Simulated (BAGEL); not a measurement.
# A workflow on C4H11As (tert-butylarsine), part 2 of 2

BAGEL 1.2.2.

## (4) Bond 11-3 at 2.521 A: a single-point energy at PBE0/6-31G(d) (density fitting with svp-jkfit, spherical functions) (run 13)

input.json reads:

```json
{ "bagel" : [

{
  "title" : "molecule",
  "basis" : "6-31gs.json",
  "df_basis" : "svp-jkfit",
  "geometry" : [
    { "atom" : "C", "xyz" : [    -2.60676003,     1.74630158,     0.22757027 ] },
    { "atom" : "C", "xyz" : [    -1.14647416,     0.64750143,     2.44338753 ] },
    { "atom" : "C", "xyz" : [     1.55607986,     1.63934308,     2.45022834 ] },
    { "atom" : "C", "xyz" : [    -1.14596394,    -2.22835938,     2.31297753 ] },
    { "atom" : "As", "xyz" : [    -2.68289709,     1.60311703,     5.76363633 ] },
    { "atom" : "H", "xyz" : [    -2.64617971,     3.80912662,     0.29287920 ] },
    { "atom" : "H", "xyz" : [    -1.71454473,     1.18605448,    -1.55850438 ] },
    { "atom" : "H", "xyz" : [    -4.55792115,     1.07327562,     0.19606853 ] },
    { "atom" : "H", "xyz" : [     2.64511013,     0.88445419,     4.03499046 ] },
    { "atom" : "H", "xyz" : [     1.61018272,     3.70184687,     2.56019151 ] },
    { "atom" : "H", "xyz" : [     3.76790602,     0.35492836,    -1.56783018 ] },
    { "atom" : "H", "xyz" : [    -3.06596347,    -2.99154417,     2.32214271 ] },
    { "atom" : "H", "xyz" : [    -0.11568525,    -3.06675527,     3.89505624 ] },
    { "atom" : "H", "xyz" : [    -0.23203569,    -2.85584294,     0.56377144 ] },
    { "atom" : "H", "xyz" : [    -3.02140373,     4.39316537,     5.12453096 ] },
    { "atom" : "H", "xyz" : [    -5.39559894,     0.99284888,     5.00453335 ] }
  ]
},

{
  "title" : "ks",
  "xc_func" : "pbe0"
},

{
  "title" : "print",
  "file" : "orbitals.molden",
  "orbitals" : true
}

]}
```

The basis set 6-31G* is read from a file made from the Basis Set Exchange's data (not shown).

On the command line:

```sh
$ BAGEL_NUM_THREADS=1 BAGEL input.json > input.out
```

What it wrote:

```text
* using 1 threads per process

  ===============================================================
  ===============================================================

  *** Geometry ***

  { "atom" : "C", "xyz" : [     -2.606760,      1.746302,      0.227570 ] },
  { "atom" : "C", "xyz" : [     -1.146474,      0.647501,      2.443388 ] },
  { "atom" : "C", "xyz" : [      1.556080,      1.639343,      2.450228 ] },
  { "atom" : "C", "xyz" : [     -1.145964,     -2.228359,      2.312978 ] },
  { "atom" : "As", "xyz" : [     -2.682897,      1.603117,      5.763636 ] },
  { "atom" : "H", "xyz" : [     -2.646180,      3.809127,      0.292879 ] },
  { "atom" : "H", "xyz" : [     -1.714545,      1.186054,     -1.558504 ] },
  { "atom" : "H", "xyz" : [     -4.557921,      1.073276,      0.196069 ] },
  { "atom" : "H", "xyz" : [      2.645110,      0.884454,      4.034990 ] },
  { "atom" : "H", "xyz" : [      1.610183,      3.701847,      2.560192 ] },
  { "atom" : "H", "xyz" : [      3.767906,      0.354928,     -1.567830 ] },
  { "atom" : "H", "xyz" : [     -3.065963,     -2.991544,      2.322143 ] },
  { "atom" : "H", "xyz" : [     -0.115685,     -3.066755,      3.895056 ] },
  { "atom" : "H", "xyz" : [     -0.232036,     -2.855843,      0.563771 ] },
  { "atom" : "H", "xyz" : [     -3.021404,      4.393165,      5.124531 ] },
  { "atom" : "H", "xyz" : [     -5.395599,      0.992849,      5.004533 ] },

  Number of auxiliary basis functions:      764

  Since a DF basis is specified, we compute 2- and 3-index integrals:
    o Being stored without compression. Storage requirement is 0.074 GB

  Number of basis functions:      110
  Number of electrons      :       68

    * METHOD: MOLECULE                             1.48

  *** Kohn-Sham DFT ***

    * Removing 32961 points whose weight is below 1.00e-10
    * Grid points: 205535

  === Nuclear Repulsion ===
   365.2869857329

       - DIIS with orbital gradients will be used.

  === KS iteration (pbe0 / 6-31gs.json) ===
      0      -2238.71480157          0.10905797           1.78
      1      -2016.30147070          0.18892227           1.74
      2      -2196.98808833          0.06473113           1.68
      3      -2021.41064354          0.20193217           1.69
      4      -2025.60370353          0.19739856           1.72
      5      -2025.71373001          0.19733143           1.73
      6      -2026.29822907          0.19691824           1.74
      7      -2021.91210984          0.19237238           1.73
      8      -2196.53295608          0.05730478           1.74
      9      -2020.96590805          0.19387542           1.69
[... 86 lines of this table left out ...]
     96      -2020.92083190          0.20203754           1.67
     97      -2020.89585103          0.20140264           1.67
     98      -2196.44925166          0.06119710           1.66
     99      -2020.78486668          0.20188915           1.68
    * Max iteration reached in SCF.

    * Permanent dipole moment:
           (   51.236940,   -40.153216,  -121.870064) a.u.

    * METHOD: KS                                 172.10

    * METHOD: PRINT                                0.04

  ===============================================================
```

It took 2.9 min on 1 thread of Arm Neoverse N1, shared host; peak memory 1.1 GiB.

The run stopped without converging.

Run 14 isn't shown in full; the table further down has it.

## (5) Bond 11-3 at 3.068 A: a single-point energy at PBE0/6-31G(d) (density fitting with svp-jkfit, spherical functions) (run 15)

dft.json reads:

```json
{ "bagel": [

{
  "title": "molecule",
  "basis": "6-31gs.json",
  "df_basis": "svp-jkfit",
  "angstrom": "false",
  "geometry": [
    { "atom": "C", "xyz": [    -3.08764997,     2.02555586,     1.10116420 ] },
    { "atom": "C", "xyz": [    -1.62736411,     0.92675571,     3.31698146 ] },
    { "atom": "C", "xyz": [     1.07518991,     1.91859736,     3.32382227 ] },
    { "atom": "C", "xyz": [    -1.62685388,    -1.94910510,     3.18657146 ] },
    { "atom": "As", "xyz": [    -3.16378704,     1.88237131,     6.63723027 ] },
    { "atom": "H", "xyz": [    -3.12706966,     4.08838090,     1.16647313 ] },
    { "atom": "H", "xyz": [    -2.19543468,     1.46530875,    -0.68491045 ] },
    { "atom": "H", "xyz": [    -5.03881109,     1.35252990,     1.06966247 ] },
    { "atom": "H", "xyz": [     2.16422018,     1.16370847,     4.90858440 ] },
    { "atom": "H", "xyz": [     1.12929277,     3.98110114,     3.43378544 ] },
    { "atom": "H", "xyz": [     3.76790602,     0.35492836,    -1.56783018 ] },
    { "atom": "H", "xyz": [    -3.54685342,    -2.71228989,     3.19573664 ] },
    { "atom": "H", "xyz": [    -0.59657520,    -2.78750099,     4.76865018 ] },
    { "atom": "H", "xyz": [    -0.71292564,    -2.57658866,     1.43736537 ] },
    { "atom": "H", "xyz": [    -3.50229368,     4.67241965,     5.99812489 ] },
    { "atom": "H", "xyz": [    -5.87648889,     1.27210316,     5.87812728 ] }
  ]
},

{ "title": "ks", "xc_func": "pbe0" },

{ "title": "print", "file": "orbitals.molden", "orbitals": "true" }

]}
```

The basis set 6-31G* is read from a file made from the Basis Set Exchange's data (not shown).

On the command line:

```sh
$ BAGEL_NUM_THREADS=1 BAGEL dft.json > dft.out
```

What it wrote:

```text
* using 1 threads per process

  ===============================================================
  ===============================================================

  *** Geometry ***

  { "atom" : "C", "xyz" : [     -3.087650,      2.025556,      1.101164 ] },
  { "atom" : "C", "xyz" : [     -1.627364,      0.926756,      3.316981 ] },
  { "atom" : "C", "xyz" : [      1.075190,      1.918597,      3.323822 ] },
  { "atom" : "C", "xyz" : [     -1.626854,     -1.949105,      3.186571 ] },
  { "atom" : "As", "xyz" : [     -3.163787,      1.882371,      6.637230 ] },
  { "atom" : "H", "xyz" : [     -3.127070,      4.088381,      1.166473 ] },
  { "atom" : "H", "xyz" : [     -2.195435,      1.465309,     -0.684910 ] },
  { "atom" : "H", "xyz" : [     -5.038811,      1.352530,      1.069662 ] },
  { "atom" : "H", "xyz" : [      2.164220,      1.163708,      4.908584 ] },
  { "atom" : "H", "xyz" : [      1.129293,      3.981101,      3.433785 ] },
  { "atom" : "H", "xyz" : [      3.767906,      0.354928,     -1.567830 ] },
  { "atom" : "H", "xyz" : [     -3.546853,     -2.712290,      3.195737 ] },
  { "atom" : "H", "xyz" : [     -0.596575,     -2.787501,      4.768650 ] },
  { "atom" : "H", "xyz" : [     -0.712926,     -2.576589,      1.437365 ] },
  { "atom" : "H", "xyz" : [     -3.502294,      4.672420,      5.998125 ] },
  { "atom" : "H", "xyz" : [     -5.876489,      1.272103,      5.878127 ] },

  Number of auxiliary basis functions:      764

  Since a DF basis is specified, we compute 2- and 3-index integrals:
    o Being stored without compression. Storage requirement is 0.074 GB

  Number of basis functions:      110
  Number of electrons      :       68

    * METHOD: MOLECULE                             1.38

  *** Kohn-Sham DFT ***

    * Removing 32676 points whose weight is below 1.00e-10
    * Grid points: 205820

  === Nuclear Repulsion ===
   364.3027653247

       - DIIS with orbital gradients will be used.

  === KS iteration (pbe0 / 6-31gs.json) ===
      0      -2238.81638874          0.10899218           1.68
      1      -2016.01883422          0.18936810           1.68
      2      -2197.25607161          0.06488259           1.79
      3      -2020.53385400          0.20284012           1.86
      4      -2026.11094259          0.19679604           2.01
      5      -2026.09705513          0.19696510           1.79
      6      -2026.25625398          0.19698606           1.67
      7      -2021.29921473          0.19503149           1.66
      8      -2196.75526736          0.05898033           1.74
      9      -2021.52168573          0.19333561           1.68
[... 86 lines of this table left out ...]
     96      -2021.24337474          0.20129329           1.70
     97      -2021.22866018          0.20177424           1.70
     98      -2196.69789755          0.06150856           1.71
     99      -2021.65191852          0.19658921           1.70
    * Max iteration reached in SCF.

    * Permanent dipole moment:
           (   58.237584,   -38.146054,  -118.843974) a.u.

    * METHOD: KS                                 175.50

    * METHOD: PRINT                                0.04

  ===============================================================
```

It took 3 min on 1 thread of Arm Neoverse N1, shared host; peak memory 1.1 GiB.

No converged result was reached.

## (6) Overview of the runs

```
run                                                                level  frozen core orbitals               partner    energy (Eh)  wall time
  1    PBE0/6-31G* (density fitting with svp-jkfit, spherical functions)                     –  bond 11-3 at 0.932 A  not converged    2.9 min
  2  RI-MP2/6-31G* (density fitting with svp-jkfit, spherical functions)                    13  bond 11-3 at 1.096 A   -2392.546235      8.7 s
  3    PBE0/6-31G* (density fitting with svp-jkfit, spherical functions)                     –  bond 11-3 at 1.096 A  not converged    2.8 min
  4  RI-MP2/6-31G* (density fitting with svp-jkfit, spherical functions)                    13  bond 11-3 at 1.260 A   -2392.534161      8.7 s
  5    PBE0/6-31G* (density fitting with svp-jkfit, spherical functions)                     –  bond 11-3 at 1.260 A  not converged    2.9 min
  6  RI-MP2/6-31G* (density fitting with svp-jkfit, spherical functions)                    13  bond 11-3 at 1.479 A   -2392.499675      8.7 s
  7    PBE0/6-31G* (density fitting with svp-jkfit, spherical functions)                     –  bond 11-3 at 1.479 A  not converged    2.9 min
  8  RI-MP2/6-31G* (density fitting with svp-jkfit, spherical functions)                    13  bond 11-3 at 1.753 A   -2392.453261      8.7 s
  9    PBE0/6-31G* (density fitting with svp-jkfit, spherical functions)                     –  bond 11-3 at 1.753 A  not converged    2.9 min
 10  RI-MP2/6-31G* (density fitting with svp-jkfit, spherical functions)                    13  bond 11-3 at 2.082 A   -2392.405938      8.7 s
 11    PBE0/6-31G* (density fitting with svp-jkfit, spherical functions)                     –  bond 11-3 at 2.082 A  not converged    2.9 min
 12  RI-MP2/6-31G* (density fitting with svp-jkfit, spherical functions)                    13  bond 11-3 at 2.521 A   -2392.360593      9.6 s
 13    PBE0/6-31G* (density fitting with svp-jkfit, spherical functions)                     –  bond 11-3 at 2.521 A  not converged    2.9 min
 14  RI-MP2/6-31G* (density fitting with svp-jkfit, spherical functions)                    13  bond 11-3 at 3.068 A   -2392.329165      9.3 s
 15    PBE0/6-31G* (density fitting with svp-jkfit, spherical functions)                     –  bond 11-3 at 3.068 A  not converged      3 min
```

## (7) Outcome

The summary covers parts 1 to 2.

```
                                                                  quantity           value
                                bond 11-3 at 3.068 A, run 14: total energy  -2392.32916 Eh
bond 11-3 at 3.068 A, run 14: correlation energy (13 core orbitals frozen)      -834.5 mEh
```

What this shows: The lowest energy is that of run 2; the highest lies 5.907 eV above it. In runs 10, 12, 14 a closed-shell determinant meets a far-stretched bond, which it describes badly. All runs together took 24 min, the longest 3 min. 8 of the 15 runs did not end normally.
